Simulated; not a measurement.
CH4BFO, SMILES CB(O)F: vertical energies of changing the electron count, run with an electronic-structure code, Python API.

`ip.py`
```python
import dft as az
from ase import Atoms


def single_point(molecule, charge=0, unpaired=0):
    calc = (
        molecule.calculation()
        .basis(gaussian="def2-SVPD")
        .functional("cam_b3lyp")
        .scf(lower_state_search="off")
    )
    if charge:
        calc = calc.charge(charge)
    if unpaired:
        calc = calc.spin("collinear", total=unpaired)
    report = calc.run(threads=1, pin="off").report
    if report["published_state_doubts"]:
        print("  doubts:", report["published_state_doubts"])
    return report["free_energy_ev"]


def main() -> None:
    atoms = Atoms(["C", "B", "O", "F", "H", "H", "H", "H"], positions=[
        (-0.3458, 0.7981, -0.2554),
        (0.535, -0.412, 0.0165),
        (0.2948, -1.2264, 1.1944),
        (1.6822, -0.7222, -0.902),
        (-0.9068, 0.699, -1.2581),
        (-1.1519, 0.9567, 0.5366),
        (0.2508, 1.7657, -0.2995),
        (-0.2662, -1.916, 0.9117),
    ])
    ch4bfo = az.Crystal.molecule_from_ase(atoms)

    parent = single_point(ch4bfo, 0, 0)
    cation = single_point(ch4bfo, 1, 1)
    print(f"E(N)   = {parent:.5f} eV")
    print(f"E(N-1) = {cation:.5f} eV  (1 unpaired)")
    print(f"vertical ionisation energy {cation - parent:.3f} eV")
    anion = single_point(ch4bfo, -1, 1)
    print(f"E(N+1) = {anion:.5f} eV  (1 unpaired)")
    print(f"vertical electron affinity {parent - anion:.3f} eV" + ("" if anion < parent else " (unbound in this basis)"))
    print(f"fundamental gap IP - EA = {cation + anion - 2 * parent:.3f} eV")


if __name__ == "__main__":
    main()
```

What does it cost to change the electron count at this fixed geometry?

At this unrelaxed geometry removing an electron costs 11.99 eV and an added one is unbound in this basis (by 1.08 eV).

What the script printed:

```console
$ python ip.py
E(N)   = -6537.93474 eV
E(N-1) = -6525.94170 eV  (1 unpaired)
vertical ionisation energy 11.993 eV
E(N+1) = -6536.85963 eV  (1 unpaired)
vertical electron affinity -1.075 eV (unbound in this basis)
fundamental gap IP - EA = 13.068 eV
```

What to keep in mind:
- The settings weren't tested for convergence.
- The geometry is a force-field or estimated start, not a minimum of this method, and the basis set is short of its limit. All parts are taken at fixed geometry, without zero-point energy. At an unrelaxed start these energies can be a whole eV from those at the minimum, and a small affinity can change sign.
- A negative electron affinity means that the anion is unbound here; its size hangs on the basis and tends to about zero as the basis grows, and so does its part in any gap built on it.
- Hardware and time: 11 s on 1 thread of Arm Neoverse V2, on a shared host, peak memory 0.33 GiB.
